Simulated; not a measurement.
# KNbCl6: the cost of one run

Program: an electronic-structure code. Level of theory: DFT PBE, scalar-relativistic, plane waves, PAW. These are calculated values, not measurements.

## 1. Starting point

Symmetry: R3m, No. 160, trigonal system. The conventional cell has a = 7.043 Å, b = 7.043 Å, c = 17.203 Å, α = 90.00°, β = 90.00°, γ = 120.00°. Around K (site symmetry 3m) lie 12 Cl at 3.48 to 3.56 Å. Nb (site symmetry 3m) is surrounded by 6 Cl at 2.38 Å. Around Cl (site symmetry m) lie 1 Nb at 2.38 Å.

As a file:

```cif
data_structure
_symmetry_space_group_name_H-M 'R3m:H'
_symmetry_Int_Tables_number 160
_cell_length_a 7.0429
_cell_length_b 7.0429
_cell_length_c 17.2030
_cell_angle_alpha 90.000
_cell_angle_beta 90.000
_cell_angle_gamma 120.000
_cell_volume 738.98
loop_
_atom_site_label
_atom_site_type_symbol
_atom_site_symmetry_multiplicity
_atom_site_Wyckoff_symbol
_atom_site_fract_x
_atom_site_fract_y
_atom_site_fract_z
_atom_site_occupancy
K1 K 3 a 0.33333 0.66667 0.40665 1
Nb1 Nb 3 a 0.33333 0.66667 0.66023 1
Cl1 Cl 9 b 0.50781 0.01562 0.24693 1
Cl2 Cl 9 b 0.15901 0.31802 0.07329 1
```

The structure comes from the Materials Project (structure only).

## 2. The base run

input.yaml reads:

```yaml
crystal:
  lattice:
    - [3.5214275455, 2.0330971413, 5.7343353455]
    - [-3.5214275455, 2.0330971413, 5.7343353455]
    - [0.0, -4.0661942827, 5.7343353455]
  atoms:
    - { symbol: K, position: [0.73998415, 0.73998415, 0.73998415] }
    - { symbol: Nb, position: [0.99355958, 0.99355958, 0.99355958] }
    - { symbol: Cl, position: [0.75474388, 0.75474388, 0.23131558] }
    - { symbol: Cl, position: [0.75474388, 0.23131558, 0.75474388] }
    - { symbol: Cl, position: [0.23131558, 0.75474388, 0.75474388] }
    - { symbol: Cl, position: [0.23230431, 0.23230431, 0.75527131] }
    - { symbol: Cl, position: [0.23230431, 0.75527131, 0.23230431] }
    - { symbol: Cl, position: [0.75527131, 0.23230431, 0.23230431] }
basis:
  ecutwfc: 420
  fft_grid_basis: typed
kpoints:
  mp_grid: { grid: [6, 6, 6] }
hamiltonian:
  xc: pbe
  pseudopotentials: { kind: paw }
scf:
  occupations: { method: gaussian, width: 0.05 }
output:
  forces: true
  stress: true
  eigenvalues: true
  bader: true
  write_density: true
  volumetric_format: npy
  elf: true
```

Run with:

```bash
dft run input.yaml --threads 2 --pin off --max-ram 4096MiB --backend cpu --events-out ev --progress --plain --runs-dir out
```

Q: Estimate wall time and peak memory on 2 threads of Arm Neoverse N1, shared host.

About 63 s, with a peak of 0.58 GiB.
